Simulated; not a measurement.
# AlIn2Sb2As: from a guess to a relaxed structure, part 2 of 2

The task: take a trial cell of AlIn2Sb2As to zero force and stress.

DFT PBE, scalar-relativistic, plane waves, PAW.

## (4) Full relaxation

The end of the coarse run is made exact in the group found at a tolerance of 0.06 Å and reduced to its primitive cell.

Input file input.yaml:

```yaml
crystal:
  lattice:
    - [5.3198547946, 0.0, 0.0]
    - [-2.6599273973, 4.6071293966, 0.0]
    - [0.0, 0.0, 10.4752761139]
  atoms:
    - { symbol: Al, position: [0.0, 0.0, 0.5] }
    - { symbol: In, position: [0.0, 0.0, 0.7597831686] }
    - { symbol: In, position: [0.0, 0.0, 0.2402168314] }
    - { symbol: Sb, position: [0.3333333333, 0.6666666667, 0.5] }
    - { symbol: Sb, position: [0.6666666667, 0.3333333333, 0.5] }
    - { symbol: As, position: [0.0, 0.0, 0.0] }
basis:
  ecutwfc: 420
kpoints:
  mp_grid: { grid: [12, 12, 4] }
hamiltonian:
  xc: pbe
scf:
  occupations: { method: gaussian, width: 0.1 }
output:
  forces: true
  stress: true
  eigenvalues: true
relax:
  adjacent_minimum: "off"
  f_tol: 0.01
  max_steps: 80
  cell: { stress_tol: 0.05 }
```

On the command line:

```sh
$ dft run input.yaml --threads 1 --pin off --max-ram 2560MiB --backend cpu --events-out ev --progress --plain --runs-dir out
```

Standard output:

```text
Warning: RAYON_NUM_THREADS=1 ignored (pool sized by the plan → 1); use --threads N
Engine: dft, aarch64-unknown-linux-gnu
Pseudopotentials: kind: paw
Pseudopotential: Al, paw, valence charge 3, recommended cutoff 420 eV (normal), Al.paw
Pseudopotential: In, paw, valence charge 13, recommended cutoff 420 eV (normal), In.paw
Pseudopotential: Sb, paw, valence charge 15, recommended cutoff 420 eV (normal), Sb.paw
Pseudopotential: As, paw, valence charge 15, recommended cutoff 420 eV (normal), As.paw
Functional definition: PBE
  parameter kappa = 0.804
  parameter beta = 0.06672455060314922
  exchange = pbe_x(kappa = kappa, mu = beta*pi^2/3)
  correlation = pbe_c(beta = beta)
Crystal: 6 atoms, lattice volume = 256.741 Å³
Basis set: ecut = 420 eV, 5045 PW (Γ), exchange–correlation on 72×72×144 points (8 copies of the dense FFT grid, shifted against one another)
Bands: 45, of which v1, the nominal top of the filled ones, is band 37 counted from 1 (36 counted from 0)
Symmetry: 24 space group operations
Space group: P6/mmm (ITA 191), of the structure as read, at distance tolerance 6.4e-5 Å
k-points: 57 of 576
Non-local potential: Al, projectors of the file, l = 0: 2, l = 1: 2, l = 2: 1
Non-local potential: In, projectors of the file, l = 0: 2, l = 1: 2, l = 2: 2, l = 3: 2
Non-local potential: Sb, projectors of the file, l = 0: 2, l = 1: 2, l = 2: 2, l = 3: 2
Non-local potential: As, projectors of the file, l = 0: 2, l = 1: 2, l = 2: 3, l = 3: 1
PAW form: soft (Blöchl's): semilocal exchange-correlation on the pseudo side does not see the compensation charge
PAW one-centre angular grid: Al, 110 points (default); XC on 64 Gauss nodes
PAW one-centre angular grid: In, 590 points (default); XC on 64 Gauss nodes
PAW one-centre angular grid: Sb, 590 points (default); XC on 64 Gauss nodes
PAW one-centre angular grid: As, 590 points (default); XC on 64 Gauss nodes
Initial density: superposition of atomic densities (neutral atoms: chi_scale 0, normalization atom), corrected by the library's trained network
Initial wavefunctions: pseudopotential atomic-orbital guess
Functional: x = pbe(κ = 0.804, μ = 0.2195149727645171), c = pbe(β = 0.06672455060314922)
SCF iter   1: F=—  HF=-29554.714120 eV  |F-HF|=—  |Δ(HF+E_count)|=         —  Δρ=4.51e-3  dr2=4.76e-1  ethr=1.77e-3  ⟨swp⟩=8.6  Hψ=11182  notcnv=0
preconditioner: auto → LDOS  [metal: Δε(μ)=0.005 eV  Ē_g=11.067 eV  σ=0.100 eV  W_gap=0.03  n_scr=36 (ndim 8)  ℏωp=15.4 eV  f_vac=0.247  D(μ)=8.46/eV (n_scr^D=68)  β→1.0]
SCF iter   2: F=—  HF=-29554.687347 eV  |F-HF|=—  |Δ(HF+E_count)|=   2.68e-2  Δρ=1.98e-3  dr2=1.31e-2  ethr=6.44e-4  ⟨swp⟩=2.2  Hψ=3265  notcnv=0  defer=99
SCF iter   3: F=—  HF=-29554.687009 eV  |F-HF|=—  |Δ(HF+E_count)|=   3.38e-4  Δρ=1.46e-3  dr2=2.00e-2  ethr=1.78e-5  ⟨swp⟩=2.0  Hψ=3971  notcnv=0  defer=99
SCF iter   4: F=—  HF=-29554.684469 eV  |F-HF|=—  |Δ(HF+E_count)|=   2.54e-3  Δρ=2.49e-4  dr2=4.10e-4  ethr=1.78e-5  ⟨swp⟩=2.0  Hψ=3530  notcnv=0  defer=99
SCF iter   5: F=—  HF=-29554.684426 eV  |F-HF|=—  |Δ(HF+E_count)|=   4.38e-5  Δρ=6.14e-5  dr2=2.24e-5  ethr=5.54e-7  ⟨swp⟩=2.0  Hψ=3697  notcnv=0  defer=99
SCF iter   6: F=—  HF=-29554.684470 eV  |F-HF|=—  |Δ(HF+E_count)|=   4.46e-5  Δρ=3.48e-5  dr2=1.07e-5  ethr=3.03e-8  ⟨swp⟩=2.0  Hψ=4589  notcnv=0  defer=83
SCF iter   7: F=—  HF=-29554.684469 eV  |F-HF|=—  |Δ(HF+E_count)|=   7.88e-7  Δρ=1.41e-5  dr2=8.38e-7  ethr=1.45e-8  ⟨swp⟩=2.0  Hψ=4551  notcnv=0  defer=82
SCF iter   8: F=—  HF=-29554.684469 eV  |F-HF|=—  |Δ(HF+E_count)|=   3.12e-8  Δρ=4.69e-6  dr2=2.09e-7  ethr=1.35e-10  ⟨swp⟩=10.7  Hψ=11618  notcnv=0
SCF iter   9: F=-29554.684469 eV  HF=-29554.684469 eV  |F-HF|=2.81e-9  |Δ(HF+E_count)|=   3.43e-9  Δρ=9.62e-7  dr2=5.58e-9  ethr=1.35e-10  ⟨swp⟩=4.1  Hψ=7746  notcnv=0
SCF 1 converged in 9 iterations: F = -29554.684469 eV  dr2 = 5.58e-9
relax step   1: F+E_penalty+E_count = -29554.68446932 eV  Δ(F+E_penalty+E_count) = +0.000e0 eV  max|allowed force component| = 3.468e-2 eV/Å  Δτ_max = 0.0000 Å  P = -0.135 GPa  Ω = 256.741 Å³  (9 SCF iters, dr2 threshold 1.00e-7 eV, accepted)
Crystal: 6 atoms, lattice volume = 254.037 Å³
Basis set: ecut = 420 eV, 5021 PW (Γ), exchange–correlation on 72×72×144 points (8 copies of the dense FFT grid, shifted against one another)
Initial density: handed on by an earlier stage of this run
Initial wavefunctions: those handed on with the density
iter 1 solved again at ethr=6.72e-5 eV; its pass at ethr=3.10e-3 eV (dr2=4.98e-2 eV) is discarded
SCF iter   1: F=—  HF=-29554.699039 eV  |F-HF|=—  |Δ(HF+E_count)|=         —  Δρ=1.43e-3  dr2=5.00e-2  ethr=6.72e-5  ⟨swp⟩=1.0  Hψ=11893  notcnv=0
preconditioner: auto → LDOS  [metal: Δε(μ)=0.004 eV  Ē_g=11.110 eV  σ=0.100 eV  W_gap=0.03  n_scr=36 (ndim 8)  ℏωp=15.5 eV  f_vac=0.238  D(μ)=8.07/eV (n_scr^D=56)  β→1.0]
SCF iter   2: F=—  HF=-29554.696661 eV  |F-HF|=—  |Δ(HF+E_count)|=   2.38e-3  Δρ=4.17e-4  dr2=1.75e-3  ethr=6.72e-5  ⟨swp⟩=1.0  Hψ=2565  notcnv=0
SCF iter   3: F=—  HF=-29554.696660 eV  |F-HF|=—  |Δ(HF+E_count)|=   1.38e-6  Δρ=2.61e-4  dr2=3.79e-4  ethr=2.37e-6  ⟨swp⟩=2.0  Hψ=3249  notcnv=0
SCF iter   4: F=—  HF=-29554.696632 eV  |F-HF|=—  |Δ(HF+E_count)|=   2.79e-5  Δρ=5.06e-5  dr2=9.08e-6  ethr=5.12e-7  ⟨swp⟩=2.0  Hψ=3511  notcnv=0
SCF iter   5: F=—  HF=-29554.696634 eV  |F-HF|=—  |Δ(HF+E_count)|=   1.76e-6  Δρ=1.67e-5  dr2=1.80e-6  ethr=8.11e-10  ⟨swp⟩=8.5  Hψ=11479  notcnv=0
SCF iter   6: F=-29554.696634 eV  HF=-29554.696634 eV  |F-HF|=1.60e-7  |Δ(HF+E_count)|=   4.13e-8  Δρ=3.80e-6  dr2=1.26e-7  ethr=8.11e-10  ⟨swp⟩=5.7  Hψ=9720  notcnv=0
SCF 2 converged in 6 iterations: F = -29554.696634 eV  dr2 = 1.26e-7
relax step   2: F+E_penalty+E_count = -29554.69663389 eV  Δ(F+E_penalty+E_count) = -1.216e-2 eV  max|allowed force component| = 2.469e-2 eV/Å  Δτ_max = 0.0022 Å  P = +0.063 GPa  Ω = 254.037 Å³  energy of the carried Pulay correction = +3.787e-4 eV  (6 SCF iters, dr2 threshold 6.00e-7 eV, accepted)
Crystal: 6 atoms, lattice volume = 254.693 Å³
iter 1 solved again at ethr=1.06e-5 eV; its pass at ethr=3.10e-3 eV (dr2=7.84e-3 eV) is discarded
SCF iter   1: F=—  HF=-29554.697396 eV  |F-HF|=—  |Δ(HF+E_count)|=         —  Δρ=5.82e-4  dr2=7.97e-3  ethr=1.06e-5  ⟨swp⟩=2.1  Hψ=10400  notcnv=0
preconditioner: auto → LDOS  [metal: Δε(μ)=0.010 eV  Ē_g=11.088 eV  σ=0.100 eV  W_gap=0.06  n_scr=36 (ndim 8)  ℏωp=15.4 eV  f_vac=0.239  D(μ)=7.97/eV (n_scr^D=50)  β→1.0]
SCF iter   2: F=—  HF=-29554.697058 eV  |F-HF|=—  |Δ(HF+E_count)|=   3.39e-4  Δρ=1.66e-4  dr2=4.38e-4  ethr=1.06e-5  ⟨swp⟩=1.0  Hψ=2565  notcnv=0
SCF iter   3: F=—  HF=-29554.697052 eV  |F-HF|=—  |Δ(HF+E_count)|=   6.24e-6  Δρ=8.67e-5  dr2=4.02e-5  ethr=5.92e-7  ⟨swp⟩=1.0  Hψ=2627  notcnv=0
SCF iter   4: F=—  HF=-29554.697077 eV  |F-HF|=—  |Δ(HF+E_count)|=   2.51e-5  Δρ=1.76e-5  dr2=1.38e-6  ethr=5.44e-8  ⟨swp⟩=2.0  Hψ=4365  notcnv=0
SCF iter   5: F=—  HF=-29554.697077 eV  |F-HF|=—  |Δ(HF+E_count)|=   5.62e-7  Δρ=8.20e-6  dr2=8.18e-7  ethr=1.56e-10  ⟨swp⟩=7.4  Hψ=11707  notcnv=0
SCF iter   6: F=-29554.697077 eV  HF=-29554.697077 eV  |F-HF|=2.58e-8  |Δ(HF+E_count)|=   7.48e-8  Δρ=1.71e-6  dr2=3.01e-8  ethr=1.56e-10  ⟨swp⟩=3.0  Hψ=9997  notcnv=0
SCF 3 converged in 6 iterations: F = -29554.697077 eV  dr2 = 3.01e-8
relax step   3: F+E_penalty+E_count = -29554.69707707 eV  Δ(F+E_penalty+E_count) = -4.432e-4 eV  max|allowed force component| = 1.448e-2 eV/Å  Δτ_max = 0.0026 Å  P = -0.009 GPa  Ω = 254.693 Å³  energy of the carried Pulay correction = +2.864e-4 eV  (6 SCF iters, dr2 threshold 1.15e-7 eV, accepted)
Crystal: 6 atoms, lattice volume = 254.699 Å³
iter 1 solved again at ethr=1.04e-6 eV; its pass at ethr=3.10e-3 eV (dr2=7.70e-4 eV) is discarded
SCF iter   1: F=—  HF=-29554.697089 eV  |F-HF|=—  |Δ(HF+E_count)|=         —  Δρ=1.81e-4  dr2=7.71e-4  ethr=1.04e-6  ⟨swp⟩=1.3  Hψ=9555  notcnv=0
preconditioner: auto → LDOS  [metal: Δε(μ)=0.007 eV  Ē_g=11.091 eV  σ=0.100 eV  W_gap=0.04  n_scr=36 (ndim 8)  ℏωp=15.4 eV  f_vac=0.239  D(μ)=7.85/eV (n_scr^D=48)  β→1.0]
SCF iter   2: F=—  HF=-29554.697059 eV  |F-HF|=—  |Δ(HF+E_count)|=   2.98e-5  Δρ=5.27e-5  dr2=2.36e-5  ethr=1.04e-6  ⟨swp⟩=1.0  Hψ=2565  notcnv=0
SCF iter   3: F=—  HF=-29554.697021 eV  |F-HF|=—  |Δ(HF+E_count)|=   3.88e-5  Δρ=4.68e-5  dr2=1.84e-5  ethr=3.19e-8  ⟨swp⟩=2.0  Hψ=3734  notcnv=0
SCF iter   4: F=—  HF=-29554.697018 eV  |F-HF|=—  |Δ(HF+E_count)|=   2.84e-6  Δρ=6.44e-6  dr2=2.20e-7  ethr=2.48e-8  ⟨swp⟩=2.0  Hψ=3337  notcnv=0
SCF iter   5: F=—  HF=-29554.697091 eV  |F-HF|=—  |Δ(HF+E_count)|=   7.29e-5  Δρ=1.50e-6  dr2=1.35e-8  ethr=2.97e-10  ⟨swp⟩=2.0  Hψ=4688  notcnv=0
SCF iter   6: F=-29554.697091 eV  HF=-29554.697091 eV  |F-HF|=5.89e-9  |Δ(HF+E_count)|=  8.51e-10  Δρ=5.68e-7  dr2=3.79e-9  ethr=1.77e-11  ⟨swp⟩=4.9  Hψ=8345  notcnv=0
SCF 4 converged in 6 iterations: F = -29554.697091 eV  dr2 = 3.79e-9
relax step   4: F+E_penalty+E_count = -29554.69709070 eV  Δ(F+E_penalty+E_count) = -1.363e-5 eV  max|allowed force component| = 8.187e-3 eV/Å  Δτ_max = 0.0025 Å  P = -0.005 GPa  Ω = 254.699 Å³  energy of the carried Pulay correction = +2.857e-4 eV  (6 SCF iters, dr2 threshold 1.31e-8 eV, accepted)
Initial wavefunctions: pseudopotential atomic-orbital guess (no wavefunctions were taken with the density)
iter 1 solved again at ethr=2.08e-6 eV; its pass at ethr=3.10e-3 eV (dr2=1.54e-3 eV) is discarded
SCF iter   1: F=—  HF=-29554.696791 eV  |F-HF|=—  |Δ(HF+E_count)|=         —  Δρ=1.53e-5  dr2=1.04e-7  ethr=2.08e-6  ⟨swp⟩=2.9  Hψ=16560  notcnv=0
eigensolver tolerance schedule: the retry pair's looser diagonalisation over-reported the residual by 14784.23 of it (diagonalisation noise at an unbounded share of the residual, at the tolerance the schedule requests for it); recorded, not acted on — ethr = c·dr2/N_el stays at c = 1.0e-1
preconditioner: auto → LDOS  [metal: Δε(μ)=0.007 eV  Ē_g=11.088 eV  σ=0.100 eV  W_gap=0.04  n_scr=36 (ndim 8)  ℏωp=15.4 eV  f_vac=0.239  D(μ)=7.88/eV (n_scr^D=48)  β→1.0]
SCF iter   2: F=—  HF=-29554.696831 eV  |F-HF|=—  |Δ(HF+E_count)|=   4.01e-5  Δρ=4.10e-6  dr2=3.35e-8  ethr=1.41e-10  ⟨swp⟩=4.0  Hψ=5669  notcnv=0
SCF iter   3: F=—  HF=-29554.696831 eV  |F-HF|=—  |Δ(HF+E_count)|=   1.24e-8  Δρ=1.37e-6  dr2=3.11e-9  ethr=4.52e-11  ⟨swp⟩=2.0  Hψ=3741  notcnv=0
SCF iter   4: F=—  HF=-29554.696831 eV  |F-HF|=—  |Δ(HF+E_count)|=   1.23e-9  Δρ=3.59e-7  dr2=3.81e-10  ethr=4.21e-12  ⟨swp⟩=2.0  Hψ=3784  notcnv=0
SCF iter   5: F=-29554.696831 eV  HF=-29554.696831 eV  |F-HF|=3.64e-11  |Δ(HF+E_count)|=  2.91e-11  Δρ=1.25e-7  dr2=5.48e-11  ethr=1.00e-12  ⟨swp⟩=7.0  Hψ=10203  notcnv=0
SCF 5 converged in 5 iterations: F = -29554.696831 eV  dr2 = 5.48e-11
relax step   5: F+E_penalty+E_count = -29554.69683072 eV  Δ(F+E_penalty+E_count) = +2.600e-4 eV  max|allowed force component| = 8.147e-3 eV/Å  Δτ_max = 0.0000 Å  P = -0.005 GPa  Ω = 254.699 Å³  stress off target by 8.29e-3 GPa  SCF on the basis re-selected at this cell (its energy is not comparable with the rows above)  (5 SCF iters)
basis re-selected at this cell: Δ(F+E_penalty+E_count) = +2.600e-4 eV, ΔP = -0.000 GPa vs the last step (what re-selecting the basis moved, of the pressure what is left beyond the Pulay correction that the steps carried, after the strain that the cell walked since its last selection, with what the two solves' SCF thresholds leave and, on support functions, any second-order correction that the steps lacked; it is no measure of the basis error at this ecutwfc). This SCF's stress stands 8.29e-3 GPa from its target on what of the cell is left free (relax.cell.stress_tol is 5.00e-2 GPa) and its largest allowed force component is 8.15e-3 eV/Å (relax.f_tol is 1.00e-2 eV/Å): within both
SCF converged after 5 iterations
Free energy (F): -29554.696831 eV
Harris-Foulkes:  -29554.696831 eV  (|F-HF|=3.64e-11)
Internal energy: -29554.657443 eV  (E = F + TS)
E sigma→0 (E₀):  -29554.677137 eV
Entropy (-TS):   -0.039388 eV (-6.565 meV/atom)
Fermi energy:    3.760083 eV
--- Per-component energies (eV) ---
  E_band       = -1037.332742
  E_kinetic    = 1014.749568
  E_local      = -10669.834293  (includes V_loc(G=0)·N_el)
  E_nonlocal   = 795.021578
  E_hartree    = 4834.691712
  E_xc         = -822.873573
  E_vxc        = -493.455538  (∫ρ·V_xc dr)
  E_paw        = -19754.243149  (= ΣΔE_a)
  E_vpaw       = -1353.197997  (= ΣTr[D̂ρ^β])
  E_aug_tail   = 0.000054  (compensation charges beyond the density's cutoff)
  E_ewald      = -4952.169340
  E_smearing   = -0.039388  (= −TS)
  E_closure    = 0.000000  (closes the sum)
  Σ components = -29554.696831   (vs F -29554.696831, Δ=0.00e0)
--- Forces (eV/Å), atoms counted from 1 ---
  atom   1  Al     0.00000000    -0.00000000     0.00000000
  atom   2  In     0.00000000     0.00000000    -0.00814702
  atom   3  In     0.00000000     0.00000000     0.00814702
  atom   4  Sb    -0.00000000     0.00000000     0.00000000
  atom   5  Sb     0.00000000    -0.00000000     0.00000000
  atom   6  As     0.00000000     0.00000000     0.00000000
  max |Σ_I F_I| component: 5.55e-17 eV/Å
--- Stress (GPa, compression-positive) ---
       -0.003005      -0.000000       0.000000
        0.000000      -0.003005       0.000000
        0.000000       0.000000      -0.008292
  P = ⅓ Tr σ = -0.0048 GPa (-0.048 kbar)
--- Band table (eV; the first three rows and the last of 57) ---
  k-point 0: bands = ["-30.9254", "-30.8793", "-30.8793", "-30.7991", "-30.7991", "-25.2501", "-25.2501", "-25.1931", "-25.1872", "-25.1872", "-25.1775", "-25.1775", "-25.1368", "-25.1368", "-25.1091", "-10.8422", "-10.7757", "-10.6823", "-10.6823", "-10.6821", "-10.6821", "-10.6439", "-10.6439", "-10.6385", "-10.6385", "-7.5698", "-5.8325", "-2.5512", "-1.9458", "-0.6039", "0.6509", "0.6509", "0.6860", "1.8951", "1.8951", "2.4879", "3.8878", "3.8878", "3.9387", "5.2066", "6.0258", "6.0258", "7.7118", "7.9545", "8.0652"]
  k-point 1: bands = ["-30.9254", "-30.8793", "-30.8793", "-30.7991", "-30.7991", "-25.2501", "-25.2501", "-25.1931", "-25.1872", "-25.1872", "-25.1775", "-25.1775", "-25.1368", "-25.1368", "-25.1091", "-10.8381", "-10.7798", "-10.6823", "-10.6823", "-10.6821", "-10.6821", "-10.6435", "-10.6435", "-10.6389", "-10.6389", "-7.5697", "-5.8354", "-2.5512", "-1.8122", "-0.8592", "0.6509", "0.6509", "0.7284", "1.9016", "1.9016", "2.6337", "3.8362", "3.8362", "4.1420", "5.2064", "6.2748", "6.2748", "6.5173", "7.6528", "7.6528"]
  k-point 2: bands = ["-30.9254", "-30.8793", "-30.8793", "-30.7991", "-30.7991", "-25.2501", "-25.2501", "-25.1931", "-25.1872", "-25.1872", "-25.1776", "-25.1776", "-25.1368", "-25.1368", "-25.1091", "-10.8334", "-10.7847", "-10.6823", "-10.6823", "-10.6822", "-10.6822", "-10.6430", "-10.6430", "-10.6393", "-10.6393", "-7.5696", "-5.8383", "-2.5512", "-1.5666", "-1.2076", "0.6509", "0.6509", "0.7576", "1.9083", "1.9083", "2.7585", "3.7882", "3.7882", "4.5448", "5.2061", "5.6663", "6.8109", "6.8109", "6.9929", "6.9929"]
  k-point 56: bands = ["-30.9253", "-30.8793", "-30.8793", "-30.7991", "-30.7991", "-25.2977", "-25.2405", "-25.2405", "-25.1822", "-25.1573", "-25.1573", "-25.1381", "-25.1322", "-25.1286", "-25.1286", "-10.8320", "-10.7822", "-10.6807", "-10.6807", "-10.6806", "-10.6806", "-10.6442", "-10.6442", "-10.6414", "-10.6414", "-5.7696", "-5.7259", "-5.7259", "-3.2476", "-0.7757", "-0.3000", "2.1420", "2.1420", "2.6641", "2.8526", "2.8526", "3.4646", "3.4646", "5.3125", "5.3125", "5.3745", "5.3904", "7.2799", "7.2799", "8.4678"]
--- Relaxed structure (4 steps of the walk, 4 accepted, 1 SCFs on fresh bases) ---
  F+E_penalty+E_count = -29554.69683072 eV   max|allowed force component| = 8.147e-3 eV/Å   (the final SCF, on the basis selected at the relaxed cell)
  cell:  # Å, volume = 254.6987 Å³
    - [5.271544910516641, 0.0, 0.0]
    - [-2.6357724552583206, 4.565291809697977, 0.0]
    - [0.0, 0.0, 10.583279560471986]
  atoms:
    - { symbol: Al, position: [-2.2845591304768794e-34, -6.270487906684013e-35, 0.5] }
    - { symbol: In, position: [2.2662774747045548e-35, -6.967208785204463e-36, 0.7599882808447056] }
    - { symbol: In, position: [-7.761141801125845e-35, -6.270487906684013e-35, 0.24001171915529443] }
    - { symbol: Sb, position: [0.3333333333333332, 0.6666666666666666, 0.5] }
    - { symbol: Sb, position: [0.6666666666666667, 0.3333333333333333, 0.5] }
    - { symbol: As, position: [9.090121053056908e-35, 2.090162635561337e-35, 0.0] }
```

Wall time 2.7 min (1 thread of Arm Neoverse V2, shared host); peak memory 0.8 GiB.

Relaxation path:

```
step  E - E(step 1) (eV/cell)  largest force component (eV/Å)  pressure (GPa)  volume (Å³)
   1                   0.0000                          0.0347           -0.13       256.74
   2                  -0.0122                          0.0247            0.06       254.04
   3                  -0.0126                          0.0145           -0.01       254.69
   4                  -0.0126                          0.0082            0.00       254.70
   5                  -0.0124                          0.0081            0.00       254.70
```

Step 1 is the start. Step 5 repeats the geometry before it on a plane-wave basis chosen anew for that cell, so its energy need not be comparable with the rows above.

|  | before | after | change |
| --- | --- | --- | --- |
| a (Å) | 5.320 | 5.272 | -0.9 % |
| b (Å) | 5.320 | 5.272 | -0.9 % |
| c (Å) | 10.475 | 10.583 | +1.0 % |
| volume (Å³/atom) | 42.79 | 42.45 | -0.8 % |
| shortest distance (Å) | 2.516 | 2.540 | +0.9 % |
| space group (0.01 Å) | P6/mmm | P6/mmm | same |

The run keeps the 24 symmetry operations of the start, so it could not have lowered the symmetry.

## (5) What came out

This closing draws on all 2 parts. Changes of volume or cell count from the first structure of part 1.

| quantity | value |
| --- | --- |
| symmetry at the end (tolerance 0.05 Å) | space group P6/mmm (No. 191) |
| conventional cell | a = 5.272 Å, b = 5.272 Å, c = 10.583 Å, α = 90.00°, β = 90.00°, γ = 120.00° |
| volume | 42.45 Å³/atom |
| energy over the elements | +0.60 eV/atom |
| gap on the mesh | none (metal) |

The space group P6/mmm (No. 191) is kept, and the volume per atom grows by 40.6 % from the first guess. With a positive formation energy it can't be a ground state. No finished test with a distortion of lower symmetry is shown, so the end may be a saddle point. Spin-orbit coupling is left out for Sb.
